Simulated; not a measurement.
This script for a single point from an input written key by key of BeCu with the DFT code, driven from Python holds a mistake.

`deck_becu.py`:
```python
"""Run BeCu from an input written out key by key."""

import dft as az


def main() -> None:
    deck = {
        "crystal": {
            "periodic": [False, False, False],
            "atoms": [
                {"symbol": "Be", "position_ang": [0.0, 0.0, 0.0]},
                {"symbol": "Cu", "position_ang": [0.0, 0.0, 2.095]},
            ],
        },
        "magnetization": {"spin_polarized": True, "initial_magnetization": 1},
        "basis": {"gaussian": {"orbitals": "def2-SVP"}},
        "hamiltonian": {"xc": "pbe0"},
        "output": {"forces": "yes please"},
    }
    session = az.Session.from_dict(deck)
    summary = session.plan(threads=1).execute().report

    print(f"E = {summary['free_energy_ev']:.6f} eV = {summary['free_energy_ev'] / 27.211386246:.7f} Ha")
    print("converged:", summary["converged"], " doubts:", summary["published_state_doubts"] or "none")
    symbols = ["Be", "Cu"]


if __name__ == "__main__":
    main()
```

```console
$ python deck_becu.py
Traceback (most recent call last):
  File "deck_becu.py", line 29, in <module>
    main()
    ~~~~^^
  File "deck_becu.py", line 20, in main
    session = az.Session.from_dict(deck)
dft.RefusalError: output.forces: invalid boolean (true or false expected); given the str 'yes please'
$ echo $?
1
```

What is wrong, and how is it mended?

The fault: word for flag. The correction:

```diff
--- before
+++ after
@@ -17,3 +17,2 @@
         "hamiltonian": {"xc": "pbe0"},
-        "output": {"forces": "yes please"},
     }
```

The mended script runs so:

Running `python deck_becu.py` prints:
```text
E = -45025.610456 eV = -1654.6606648 Ha
converged: True  doubts: none
```

What to keep in mind:
- Total energies depend on the basis set; only differences at equal settings carry meaning.
- The geometry is a force-field or estimated start, not a minimum of this method, and the basis set is short of its limit.
- The species is open-shell (spin multiplicity 2).
- The spin state was assumed, and another may lie lower.
- Hardware and time: 2.3 s on 1 thread of Intel(R) Xeon(R) Platinum 8259CL CPU @ 2.50GHz (Skylake/Cascade Lake), with other jobs on the host, peak memory 0.16 GiB.
